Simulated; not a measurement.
# Sm2C3: from a guess to a relaxed structure

Aim: relax a trial structure of Sm2C3 and see where it ends.

Computed with an electronic-structure code (DFT PBE, scalar-relativistic, plane waves, PAW; 4f electrons in the core of a trivalent norm-conserving potential, unless a step's input says otherwise).

### Step 1. The structure to begin with

Symmetry: P4/mmm, No. 123, tetragonal system. Conventional cell: a = 3.822 Å, b = 3.822 Å, c = 7.738 Å, α = 90.00°, β = 90.00°, γ = 90.00°. Around Sm (site symmetry 4mm) lie 8 C at 2.77 to 3.11 Å and 1 Sm at 3.09 Å. Around C (site symmetry 4mm) lie 1 C at 2.17 Å and 4 Sm at 2.77 Å. C (site symmetry 4/mmm) is surrounded by 2 C at 2.17 Å and 8 Sm at 3.11 Å.

As a file:

```
Sm C
1.0
     3.82235    0.00000    0.00000
     0.00000    3.82235    0.00000
     0.00000    0.00000    7.73832
Sm C
2 3
Direct
  0.00000 0.00000 0.69995
  0.00000 0.00000 0.30005
  0.50000 0.50000 0.78064
  0.50000 0.50000 0.21936
  0.50000 0.50000 0.50000
```

Recipe of the guess: random cell by space group and Wyckoff sites (P4/mmm, No. 123). The dimensions are guesses.

### Step 2. Probe: one point on a coarse mesh

File input.yaml:

```yaml
crystal:
  lattice:
    - [3.82235404, 0.0, 0.0]
    - [0.0, 3.82235404, 0.0]
    - [0.0, 0.0, 7.73831852]
  atoms:
    - { symbol: Sm, position: [0.0, 0.0, 0.69995329] }
    - { symbol: Sm, position: [0.0, 0.0, 0.30004671] }
    - { symbol: C, position: [0.5, 0.5, 0.78063687] }
    - { symbol: C, position: [0.5, 0.5, 0.21936313] }
    - { symbol: C, position: [0.5, 0.5, 0.5] }
basis:
  ecutwfc: 690
kpoints:
  mp_grid: { grid: [4, 4, 2] }
hamiltonian:
  xc: pbe
  pseudopotentials:
    kind: paw
    paw: { Sm: "pseudopotentials/pbe/nc/lanthanide_3plus/Sm.nc.paw" }
scf:
  occupations: { method: gaussian, width: 0.1 }
  lower_state_search: "off"
output:
  forces: true
  stress: true
  eigenvalues: true
```

On the command line:

```console
> dft run input.yaml --threads 1 --pin off --max-ram 2560MiB --backend cpu --events-out ev --progress --plain --runs-dir out
```

Output (excerpt; [...] marks lines left out):

```text
Warning: RAYON_NUM_THREADS=1 ignored (pool sized by the plan → 1); use --threads N
Sm: read from a norm-conserving record beside PAW files; such a site has no one-centre terms, and under a hybrid no exact exchange with its core (scaled_semilocal), whatever hamiltonian.pseudopotentials.frozen_core_exchange says
[...]
Pseudopotentials: kind: paw
Pseudopotential: Sm, nc, valence charge 11, recommended cutoff 680.284656 eV (normal), <dir>
Pseudopotential: C, paw, valence charge 4, recommended cutoff 420 eV (normal), C.paw
Functional definition: PBE
[...]
Crystal: 5 atoms, lattice volume = 113.060 Å³
Basis set: ecut = 690 eV, 4645 PW (Γ), exchange–correlation on 72×72×144 points (8 copies of the dense FFT grid, shifted against one another)
[...]
SCF converged after 9 iterations
Free energy (F): -2925.705686 eV
[...]
E sigma→0 (E₀):  -2925.695857 eV
Entropy (-TS):   -0.019657 eV (-3.931 meV/atom)
Fermi energy:    6.604029 eV
[...]
--- Forces (eV/Å), atoms counted from 1 ---
  atom   1  Sm     0.00000000     0.00000000     1.62718932
  atom   2  Sm     0.00000000     0.00000000    -1.62718932
  atom   3  C      0.00000000     0.00000000    -3.12091667
  atom   4  C      0.00000000     0.00000000     3.12091667
  atom   5  C      0.00000000     0.00000000     0.00000000
[...]
--- Stress (GPa, compression-positive) ---
      -20.067679       0.000000       0.000000
        0.000000     -20.067679       0.000000
        0.000000       0.000000     -11.650612
  P = ⅓ Tr σ = -17.2620 GPa (-172.620 kbar)
--- Band table (eV; the first three rows and the last of 12) ---
[... band rows left out ...]
[...]
```

It took 9 s on 1 thread of Intel Xeon at 2.50GHz (Skylake/Cascade Lake), shared host; peak memory 0.41 GiB.

Read-out: pressure -17.3 GPa, largest force 3.12 eV/Å, gap on this mesh none (metal). A guess like this is first relaxed loosely on the coarse mesh.

### Step 3. Coarse relaxation

input.yaml, as its differences from that of step 2:

```diff
@@ -27 +27,6 @@
   eigenvalues: true
+relax:
+  adjacent_minimum: "off"
+  f_tol: 0.04
+  max_steps: 70
+  cell: { stress_tol: 0.4 }
```

On the command line:

```console
> dft run input.yaml --threads 1 --pin off --max-ram 2560MiB --backend cpu --events-out ev --progress --plain --runs-dir out
```

Output:

```text
Warning: RAYON_NUM_THREADS=1 ignored (pool sized by the plan → 1); use --threads N
Sm: read from a norm-conserving record beside PAW files; such a site has no one-centre terms, and under a hybrid no exact exchange with its core (scaled_semilocal), whatever hamiltonian.pseudopotentials.frozen_core_exchange says
Engine: dft, x86_64-unknown-linux-gnu
Pseudopotentials: kind: paw
Pseudopotential: Sm, nc, valence charge 11, recommended cutoff 680.284656 eV (normal), <dir>
Pseudopotential: C, paw, valence charge 4, recommended cutoff 420 eV (normal), C.paw
Functional definition: PBE
  parameter kappa = 0.804
  parameter beta = 0.06672455060314922
  exchange = pbe_x(kappa = kappa, mu = beta*pi^2/3)
  correlation = pbe_c(beta = beta)
Crystal: 5 atoms, lattice volume = 113.060 Å³
Basis set: ecut = 690 eV, 4645 PW (Γ), exchange–correlation on 72×72×144 points (8 copies of the dense FFT grid, shifted against one another)
Bands: 22, of which v1, the nominal top of the filled ones, is band 17 counted from 1 (16 counted from 0)
Symmetry: 16 space group operations
Space group: P4/mmm (ITA 123), of the structure as read, at distance tolerance 4.8e-5 Å
k-points: 12 of 32
Non-local potential: Sm, projectors of the file, l = 0: 2, l = 1: 2, l = 2: 2, l = 3: 1
Non-local potential: C, projectors of the file, l = 0: 2, l = 1: 2, l = 2: 1
PAW form: soft (Blöchl's): semilocal exchange-correlation on the pseudo side does not see the compensation charge
PAW one-centre angular grid: C, 110 points (default); XC on 64 Gauss nodes
Initial density: superposition of atomic densities (chi_scale 0.1, normalization cell, long waves kept (reshape's long-wave potential 0.03 eV rms))
Initial wavefunctions: pseudopotential atomic-orbital guess
Functional: x = pbe(κ = 0.804, μ = 0.2195149727645171), c = pbe(β = 0.06672455060314922)
SCF iter   1: F=—  HF=-2926.164606 eV  |F-HF|=—  |Δ(HF+E_count)|=         —  Δρ=3.69e-2  dr2=1.96e0  ethr=3.10e-3  ⟨swp⟩=5.5  Hψ=1150  notcnv=0
preconditioner: auto → Kerker (q_TF=auto, 2.233 Å⁻¹)  [metal: Δε(μ)=0.115 eV  Ē_g=5.635 eV  σ=0.100 eV  W_gap=0.49  n_scr=16 (ndim 8)  ℏωp=14.8 eV  f_vac=0.000  D(μ)=1.82/eV (n_scr^D=8)]
SCF iter   2: F=—  HF=-2925.930505 eV  |F-HF|=—  |Δ(HF+E_count)|=   2.34e-1  Δρ=2.12e-2  dr2=1.01e0  ethr=3.10e-3  ⟨swp⟩=1.9  Hψ=479  notcnv=0  defer=1
preconditioner: auto → none  [insulator: Δε(μ)=0.135 eV  Ē_g=5.639 eV  σ=0.100 eV  W_gap=0.58  n_scr=16 (ndim 8)  ℏωp=14.8 eV  f_vac=0.000  D(μ)=2.14/eV (n_scr^D=16)  ε∞_Penn≈7.9]
SCF iter   3: F=—  HF=-2925.858684 eV  |F-HF|=—  |Δ(HF+E_count)|=   7.18e-2  Δρ=1.43e-2  dr2=1.23e0  ethr=2.98e-3  ⟨swp⟩=3.7  Hψ=605  notcnv=0  defer=2
SCF iter   4: F=—  HF=-2925.711339 eV  |F-HF|=—  |Δ(HF+E_count)|=   1.47e-1  Δρ=4.81e-3  dr2=7.65e-2  ethr=2.98e-3  ⟨swp⟩=2.8  Hψ=485  notcnv=0  defer=6
SCF iter   5: F=—  HF=-2925.705247 eV  |F-HF|=—  |Δ(HF+E_count)|=   6.09e-3  Δρ=1.78e-3  dr2=7.94e-3  ethr=2.25e-4  ⟨swp⟩=2.0  Hψ=445  notcnv=0  defer=6
SCF iter   6: F=—  HF=-2925.705402 eV  |F-HF|=—  |Δ(HF+E_count)|=   1.56e-4  Δρ=4.87e-4  dr2=4.22e-4  ethr=2.34e-5  ⟨swp⟩=2.1  Hψ=418  notcnv=0  defer=6
SCF iter   7: F=—  HF=-2925.705576 eV  |F-HF|=—  |Δ(HF+E_count)|=   1.74e-4  Δρ=1.60e-4  dr2=2.78e-5  ethr=1.24e-6  ⟨swp⟩=2.0  Hψ=396  notcnv=0  defer=6
SCF iter   8: F=—  HF=-2925.705684 eV  |F-HF|=—  |Δ(HF+E_count)|=   1.08e-4  Δρ=2.85e-5  dr2=7.18e-7  ethr=8.17e-8  ⟨swp⟩=2.1  Hψ=410  notcnv=0  defer=6
SCF iter   9: F=-2925.705686 eV  HF=-2925.705686 eV  |F-HF|=7.51e-9  |Δ(HF+E_count)|=   1.57e-6  Δρ=4.74e-6  dr2=4.97e-8  ethr=2.94e-10  ⟨swp⟩=12.0  Hψ=1563  notcnv=0
SCF 1 converged in 9 iterations: F = -2925.705686 eV  dr2 = 4.97e-8
relax step   1: F+E_penalty+E_count = -2925.70568596 eV  Δ(F+E_penalty+E_count) = +0.000e0 eV  max|allowed force component| = 3.121e0 eV/Å  Δτ_max = 0.0000 Å  P = -17.262 GPa  Ω = 113.060 Å³  (9 SCF iters, dr2 threshold 1.00e-7 eV, accepted)
Crystal: 5 atoms, lattice volume = 100.632 Å³
Basis set: ecut = 690 eV, 4129 PW (Γ), exchange–correlation on 72×72×144 points (8 copies of the dense FFT grid, shifted against one another)
Initial density: handed on by an earlier stage of this run
Initial wavefunctions: those handed on with the density
SCF iter   1: F=—  HF=-2928.722007 eV  |F-HF|=—  |Δ(HF+E_count)|=         —  Δρ=3.89e-2  dr2=3.06e0  ethr=3.10e-3  ⟨swp⟩=10.2  Hψ=1636  notcnv=0
preconditioner: auto → none  [insulator: Δε(μ)=0.233 eV  Ē_g=12.670 eV  σ=0.100 eV  W_gap=0.59  n_scr=16 (ndim 8)  ℏωp=20.3 eV  f_vac=0.000  D(μ)=3.16/eV (n_scr^D=16)  ε∞_Penn≈3.6]
SCF iter   2: F=—  HF=-2928.424831 eV  |F-HF|=—  |Δ(HF+E_count)|=   2.97e-1  Δρ=1.32e-2  dr2=7.88e-1  ethr=3.10e-3  ⟨swp⟩=3.1  Hψ=573  notcnv=0  defer=5
SCF iter   3: F=—  HF=-2928.313541 eV  |F-HF|=—  |Δ(HF+E_count)|=   1.11e-1  Δρ=7.24e-3  dr2=6.43e-2  ethr=2.32e-3  ⟨swp⟩=2.8  Hψ=449  notcnv=0  defer=5
SCF iter   4: F=—  HF=-2928.308884 eV  |F-HF|=—  |Δ(HF+E_count)|=   4.66e-3  Δρ=3.07e-3  dr2=3.01e-3  ethr=1.89e-4  ⟨swp⟩=2.0  Hψ=453  notcnv=0  defer=4
SCF iter   5: F=—  HF=-2928.310340 eV  |F-HF|=—  |Δ(HF+E_count)|=   1.46e-3  Δρ=6.26e-4  dr2=3.37e-4  ethr=8.86e-6  ⟨swp⟩=2.3  Hψ=430  notcnv=0  defer=4
SCF iter   6: F=—  HF=-2928.310386 eV  |F-HF|=—  |Δ(HF+E_count)|=   4.62e-5  Δρ=1.55e-4  dr2=1.55e-5  ethr=9.91e-7  ⟨swp⟩=2.2  Hψ=398  notcnv=0  defer=4
SCF iter   7: F=—  HF=-2928.310388 eV  |F-HF|=—  |Δ(HF+E_count)|=   2.15e-6  Δρ=4.12e-5  dr2=2.99e-6  ethr=4.55e-8  ⟨swp⟩=2.8  Hψ=464  notcnv=0  defer=4
SCF iter   8: F=-2928.310387 eV  HF=-2928.310387 eV  |F-HF|=7.26e-8  |Δ(HF+E_count)|=   6.77e-7  Δρ=1.06e-5  dr2=1.34e-7  ethr=1.47e-9  ⟨swp⟩=7.5  Hψ=1531  notcnv=0
SCF 2 converged in 8 iterations: F = -2928.310387 eV  dr2 = 1.34e-7
relax step   2: F+E_penalty+E_count = -2928.31038741 eV  Δ(F+E_penalty+E_count) = -2.605e0 eV  max|allowed force component| = 3.017e0 eV/Å  Δτ_max = 0.1963 Å  P = -11.883 GPa  Ω = 100.632 Å³  energy of the carried Pulay correction = +2.514e-4 eV  (8 SCF iters, dr2 threshold 5.00e-7 eV, accepted)
Crystal: 5 atoms, lattice volume = 93.833 Å³
Basis set: ecut = 690 eV, 3847 PW (Γ), exchange–correlation on 72×72×144 points (8 copies of the dense FFT grid, shifted against one another)
iter 1 solved again at ethr=1.32e-3 eV; its pass at ethr=3.10e-3 eV (dr2=4.48e-1 eV) is discarded
SCF iter   1: F=—  HF=-2930.084802 eV  |F-HF|=—  |Δ(HF+E_count)|=         —  Δρ=2.36e-2  dr2=4.48e-1  ethr=1.32e-3  ⟨swp⟩=1.5  Hψ=1834  notcnv=0
preconditioner: auto → none  [insulator: Δε(μ)=0.116 eV  Ē_g=13.065 eV  σ=0.100 eV  W_gap=0.59  n_scr=16 (ndim 8)  ℏωp=21.0 eV  f_vac=0.000  D(μ)=3.19/eV (n_scr^D=24)  ε∞_Penn≈3.6]
SCF iter   2: F=—  HF=-2930.003323 eV  |F-HF|=—  |Δ(HF+E_count)|=   8.15e-2  Δρ=7.94e-3  dr2=2.24e-2  ethr=1.32e-3  ⟨swp⟩=2.5  Hψ=443  notcnv=0
SCF iter   3: F=—  HF=-2930.005497 eV  |F-HF|=—  |Δ(HF+E_count)|=   2.17e-3  Δρ=3.00e-3  dr2=4.59e-3  ethr=6.58e-5  ⟨swp⟩=2.2  Hψ=449  notcnv=0
SCF iter   4: F=—  HF=-2930.006441 eV  |F-HF|=—  |Δ(HF+E_count)|=   9.44e-4  Δρ=1.03e-3  dr2=3.39e-3  ethr=1.35e-5  ⟨swp⟩=2.0  Hψ=414  notcnv=0
SCF iter   5: F=—  HF=-2930.005944 eV  |F-HF|=—  |Δ(HF+E_count)|=   4.97e-4  Δρ=2.87e-4  dr2=5.66e-5  ethr=9.97e-6  ⟨swp⟩=2.0  Hψ=414  notcnv=0
SCF iter   6: F=—  HF=-2930.006012 eV  |F-HF|=—  |Δ(HF+E_count)|=   6.80e-5  Δρ=8.29e-5  dr2=2.90e-6  ethr=1.67e-7  ⟨swp⟩=2.0  Hψ=420  notcnv=0
SCF iter   7: F=-2930.006013 eV  HF=-2930.006013 eV  |F-HF|=2.39e-8  |Δ(HF+E_count)|=   1.16e-6  Δρ=1.57e-5  dr2=1.22e-7  ethr=1.47e-9  ⟨swp⟩=8.5  Hψ=1415  notcnv=0
SCF 3 converged in 7 iterations: F = -2930.006013 eV  dr2 = 1.22e-7
relax step   3: F+E_penalty+E_count = -2930.00601325 eV  Δ(F+E_penalty+E_count) = -1.696e0 eV  max|allowed force component| = 3.542e0 eV/Å  Δτ_max = 0.1909 Å  P = -6.983 GPa  Ω = 93.833 Å³  energy of the carried Pulay correction = +4.018e-4 eV  (7 SCF iters, dr2 threshold 5.00e-7 eV, accepted)
[... from here on, the SCF cycles and remarks between the steps are left out ...]
relax step   4: F+E_penalty+E_count = -2931.49387818 eV  Δ(F+E_penalty+E_count) = -1.488e0 eV  max|allowed force component| = 2.487e0 eV/Å  Δτ_max = 0.1949 Å  P = +1.200 GPa  Ω = 89.445 Å³  energy of the carried Pulay correction = +5.042e-4 eV  (8 SCF iters, dr2 threshold 5.00e-7 eV, accepted)
relax step   5: F+E_penalty+E_count = -2931.29140161 eV  Δ(F+E_penalty+E_count) = +2.025e-1 eV  max|allowed force component| = 6.859e0 eV/Å  Δτ_max = 0.1967 Å  P = +16.889 GPa  Ω = 86.868 Å³  energy of the carried Pulay correction = +5.665e-4 eV  (8 SCF iters, dr2 threshold 5.00e-7 eV, rejected (line search))
relax step   6: F+E_penalty+E_count = -2931.97234822 eV  Δ(F+E_penalty+E_count) = -4.785e-1 eV  max|allowed force component| = 1.764e0 eV/Å  Δτ_max = 0.0959 Å  P = +1.587 GPa  Ω = 89.467 Å³  energy of the carried Pulay correction = +5.037e-4 eV  (9 SCF iters, accepted)
relax step   7: F+E_penalty+E_count = -2932.30070055 eV  Δ(F+E_penalty+E_count) = -3.284e-1 eV  max|allowed force component| = 7.193e-1 eV/Å  Δτ_max = 0.0925 Å  P = +1.510 GPa  Ω = 92.620 Å³  energy of the carried Pulay correction = +4.296e-4 eV  (8 SCF iters, dr2 threshold 5.00e-7 eV, accepted)
relax step   8: F+E_penalty+E_count = -2932.53572937 eV  Δ(F+E_penalty+E_count) = -2.350e-1 eV  max|allowed force component| = 1.047e0 eV/Å  Δτ_max = 0.1357 Å  P = +0.160 GPa  Ω = 95.608 Å³  energy of the carried Pulay correction = +3.615e-4 eV  (8 SCF iters, dr2 threshold 5.00e-7 eV, accepted)
relax step   9: F+E_penalty+E_count = -2932.73678357 eV  Δ(F+E_penalty+E_count) = -2.011e-1 eV  max|allowed force component| = 1.155e0 eV/Å  Δτ_max = 0.0675 Å  P = -1.463 GPa  Ω = 97.444 Å³  energy of the carried Pulay correction = +3.207e-4 eV  (8 SCF iters, dr2 threshold 5.00e-7 eV, accepted)
relax step  10: F+E_penalty+E_count = -2932.81246877 eV  Δ(F+E_penalty+E_count) = -7.569e-2 eV  max|allowed force component| = 1.495e0 eV/Å  Δτ_max = 0.0706 Å  P = -2.657 GPa  Ω = 94.204 Å³  energy of the carried Pulay correction = +3.933e-4 eV  (9 SCF iters, dr2 threshold 5.00e-7 eV, accepted)
relax step  11: F+E_penalty+E_count = -2932.90900787 eV  Δ(F+E_penalty+E_count) = -9.654e-2 eV  max|allowed force component| = 4.923e-1 eV/Å  Δτ_max = 0.1018 Å  P = +1.680 GPa  Ω = 94.641 Å³  energy of the carried Pulay correction = +3.834e-4 eV  (7 SCF iters, dr2 threshold 5.00e-7 eV, accepted)
relax step  12: F+E_penalty+E_count = -2932.91924452 eV  Δ(F+E_penalty+E_count) = -1.024e-2 eV  max|allowed force component| = 5.896e-3 eV/Å  Δτ_max = 0.0135 Å  P = +0.137 GPa  Ω = 95.293 Å³  energy of the carried Pulay correction = +3.686e-4 eV  (6 SCF iters, dr2 threshold 5.00e-7 eV, accepted)
Basis set: ecut = 690 eV, 3891 PW (Γ), exchange–correlation on 60×60×144 points (8 copies of the dense FFT grid, shifted against one another)
Initial wavefunctions: pseudopotential atomic-orbital guess (no wavefunctions were taken with the density)
iter 1 solved again at ethr=1.66e-7 eV; its pass at ethr=3.10e-3 eV (dr2=5.65e-5 eV) is discarded
SCF iter   1: F=—  HF=-2932.919237 eV  |F-HF|=—  |Δ(HF+E_count)|=         —  Δρ=8.52e-5  dr2=4.79e-7  ethr=1.66e-7  ⟨swp⟩=4.9  Hψ=2296  notcnv=0
preconditioner: auto → Resta (q_TF=auto, 2.298 Å⁻¹)  ε∞=5.5  [insulator: Δε(μ)=0.309 eV  Ē_g=7.571 eV  σ=0.100 eV  W_gap=0.62  n_scr=18 (ndim 8)  ℏωp=16.1 eV  f_vac=0.000  D(μ)=2.11/eV (n_scr^D=16)  ε∞_Penn≈5.5]
SCF iter   2: F=—  HF=-2932.919267 eV  |F-HF|=—  |Δ(HF+E_count)|=   3.08e-5  Δρ=4.43e-5  dr2=1.39e-7  ethr=1.41e-9  ⟨swp⟩=2.7  Hψ=517  notcnv=0
SCF iter   3: F=—  HF=-2932.919269 eV  |F-HF|=—  |Δ(HF+E_count)|=   1.15e-6  Δρ=2.37e-6  dr2=7.28e-9  ethr=4.10e-10  ⟨swp⟩=2.5  Hψ=467  notcnv=0
SCF iter   4: F=-2932.919269 eV  HF=-2932.919269 eV  |F-HF|=2.17e-9  |Δ(HF+E_count)|=   5.99e-9  Δρ=1.33e-6  dr2=1.88e-9  ethr=9.41e-12  ⟨swp⟩=7.7  Hψ=1301  notcnv=0
SCF 13 converged in 4 iterations: F = -2932.919269 eV  dr2 = 1.88e-9
relax step  13: F+E_penalty+E_count = -2932.91926856 eV  Δ(F+E_penalty+E_count) = -2.404e-5 eV  max|allowed force component| = 5.958e-3 eV/Å  Δτ_max = 0.0000 Å  P = +0.147 GPa  Ω = 95.293 Å³  stress off target by 1.74e-1 GPa  SCF on the basis re-selected at this cell (its energy is not comparable with the rows above)  (4 SCF iters)
basis re-selected at this cell: Δ(F+E_penalty+E_count) = -2.404e-5 eV, ΔP = +0.010 GPa vs the last step (what re-selecting the basis moved, of the pressure what is left beyond the Pulay correction that the steps carried, after the strain that the cell walked since its last selection, with what the two solves' SCF thresholds leave and, on support functions, any second-order correction that the steps lacked; it is no measure of the basis error at this ecutwfc). The dense FFT grid was sized anew with the basis: this SCF ran on 30×30×72 points, the steps before it on 36×36×72, so part of this shift can come from that change (see relax.cell in the input reference). This SCF's stress stands 1.74e-1 GPa from its target on what of the cell is left free (relax.cell.stress_tol is 4.00e-1 GPa) and its largest allowed force component is 5.96e-3 eV/Å (relax.f_tol is 4.00e-2 eV/Å): within both
SCF converged after 4 iterations
Free energy (F): -2932.919269 eV
Harris-Foulkes:  -2932.919269 eV  (|F-HF|=2.17e-9)
Internal energy: -2932.908728 eV  (E = F + TS)
E sigma→0 (E₀):  -2932.913998 eV
Entropy (-TS):   -0.010540 eV (-2.108 meV/atom)
Fermi energy:    9.487595 eV
--- Per-component energies (eV) ---
  E_band       = -195.302799
  E_kinetic    = 785.214640
  E_local      = -1602.191316  (includes V_loc(G=0)·N_el)
  E_nonlocal   = 148.430276
  E_hartree    = 522.062448
  E_xc         = -687.182627
  E_vxc        = -551.729878  (∫ρ·V_xc dr)
  E_paw        = -297.066889  (= ΣΔE_a)
  E_vpaw       = -19.151409  (= ΣTr[D̂ρ^β])
  E_aug_tail   = 0.000003  (compensation charges beyond the density's cutoff)
  E_ewald      = -1802.175264
  E_smearing   = -0.010540  (= −TS)
  E_closure    = -0.000000  (closes the sum)
  Σ components = -2932.919269   (vs F -2932.919269, Δ=0.00e0)
--- Forces (eV/Å), atoms counted from 1 ---
  atom   1  Sm     0.00000000     0.00000000     0.00595814
  atom   2  Sm     0.00000000     0.00000000    -0.00595814
  atom   3  C      0.00000000     0.00000000    -0.00534774
  atom   4  C      0.00000000     0.00000000     0.00534774
  atom   5  C      0.00000000     0.00000000     0.00000000
  max |Σ_I F_I| component: 1.58e-29 eV/Å
--- Stress (GPa, compression-positive) ---
        0.173594       0.000000       0.000000
        0.000000       0.173594       0.000000
        0.000000       0.000000       0.093493
  P = ⅓ Tr σ = 0.1469 GPa (1.469 kbar)
--- Band table (eV; the first three rows and the last of 12) ---
  k-point 0: bands = ["-31.8246", "-31.8165", "-11.5668", "-11.3567", "-10.8262", "-10.8262", "-10.8123", "-10.8123", "-6.1304", "-2.9951", "2.9012", "4.2048", "5.5476", "5.5476", "7.7337", "8.7840", "9.0349", "9.2008", "9.2008", "11.6891", "13.3061", "13.3061"]
  k-point 1: bands = ["-31.8231", "-31.8179", "-11.4870", "-11.4408", "-10.8217", "-10.8217", "-10.8168", "-10.8168", "-6.1194", "-3.0082", "3.0105", "4.0439", "5.5537", "5.5537", "8.0313", "8.8911", "8.9187", "9.1636", "9.1636", "11.1213", "13.3535", "13.9019"]
  k-point 2: bands = ["-31.7892", "-31.7813", "-11.5008", "-11.3543", "-11.3399", "-11.2641", "-10.7702", "-10.7577", "-5.9344", "-2.7491", "3.5837", "4.5455", "4.8660", "5.4454", "7.6504", "8.2960", "8.4633", "9.5728", "10.3690", "11.0363", "12.2739", "12.5460"]
  k-point 11: bands = ["-31.6840", "-31.6790", "-11.5743", "-11.5743", "-11.5688", "-11.5688", "-11.2394", "-11.1592", "-5.7253", "-2.8112", "3.2984", "3.8779", "3.8779", "4.3743", "7.3084", "7.3084", "11.2163", "11.2163", "11.3279", "11.7688", "12.3428", "12.3428"]
--- Relaxed structure (12 steps of the walk, 11 accepted, 1 SCFs on fresh bases) ---
  F+E_penalty+E_count = -2932.91926856 eV   max|allowed force component| = 5.958e-3 eV/Å   (the final SCF, on the basis selected at the relaxed cell)
  cell:  # Å, volume = 95.2928 Å³
    - [3.398312339372557, -3.806056787703302e-35, 0.0]
    - [-3.806056787703302e-35, 3.398312339372557, 0.0]
    - [0.0, 0.0, 8.251514098225785]
  atoms:
    - { symbol: Sm, position: [4.583548195563704e-34, -1.9209648913046098e-35, 0.7644424549375626] }
    - { symbol: Sm, position: [7.244556938436484e-34, -8.219210436565625e-35, 0.235557545062437] }
    - { symbol: C, position: [0.49999999999999994, 0.49999999999999994, 0.6611592689316124] }
    - { symbol: C, position: [0.49999999999999994, 0.49999999999999994, 0.3388407310683877] }
    - { symbol: C, position: [0.49999999999999994, 0.49999999999999994, 0.49999999999999994] }
```

Wall time 2.3 min (1 thread of Intel Xeon at 2.50GHz (Skylake/Cascade Lake), shared host); peak memory 0.44 GiB.

The steps of the relaxation:

| step | energy from step 1 (eV/cell) | largest force component (eV/Å) | pressure (GPa) | volume (Å³) |
| --- | --- | --- | --- | --- |
| 1 | 0.0000 | 3.1209 | -17.26 | 113.06 |
| 2 | -2.6047 | 3.0168 | -11.88 | 100.63 |
| 3 | -4.3003 | 3.5421 | -6.98 | 93.83 |
| 4 | -5.7882 | 2.4875 | 1.20 | 89.44 |
| 5 | -5.5857 | 6.8591 | 16.89 | 86.87 |
| 6 | -6.2667 | 1.7640 | 1.59 | 89.47 |
| 7 | -6.5950 | 0.7193 | 1.51 | 92.62 |
| 8 | -6.8300 | 1.0472 | 0.16 | 95.61 |
| 9 | -7.0311 | 1.1549 | -1.46 | 97.44 |
| 10 | -7.1068 | 1.4947 | -2.66 | 94.20 |
| 11 | -7.2033 | 0.4923 | 1.68 | 94.64 |
| 12 | -7.2136 | 0.0059 | 0.14 | 95.29 |
| 13 | -7.2136 | 0.0060 | 0.15 | 95.29 |

Step 1 is the start. Step 13 repeats the geometry before it on a plane-wave basis chosen anew for that cell, so its energy need not be comparable with the rows above. Step 5 was tried and not accepted.

|  | before | after | change |
| --- | --- | --- | --- |
| a (Å) | 3.822 | 3.398 | -11.1 % |
| b (Å) | 3.822 | 3.398 | -11.1 % |
| c (Å) | 7.738 | 8.252 | +6.6 % |
| volume (Å³/atom) | 22.61 | 19.06 | -15.7 % |
| shortest distance (Å) | 2.172 | 1.330 | -38.8 % |
| space group (0.01 Å) | P4/mmm | P4/mmm | same |

Forces and stress were held to the start's 16 operations: a distortion of lower symmetry was not tested.

(Continued in part 2 of 4.)
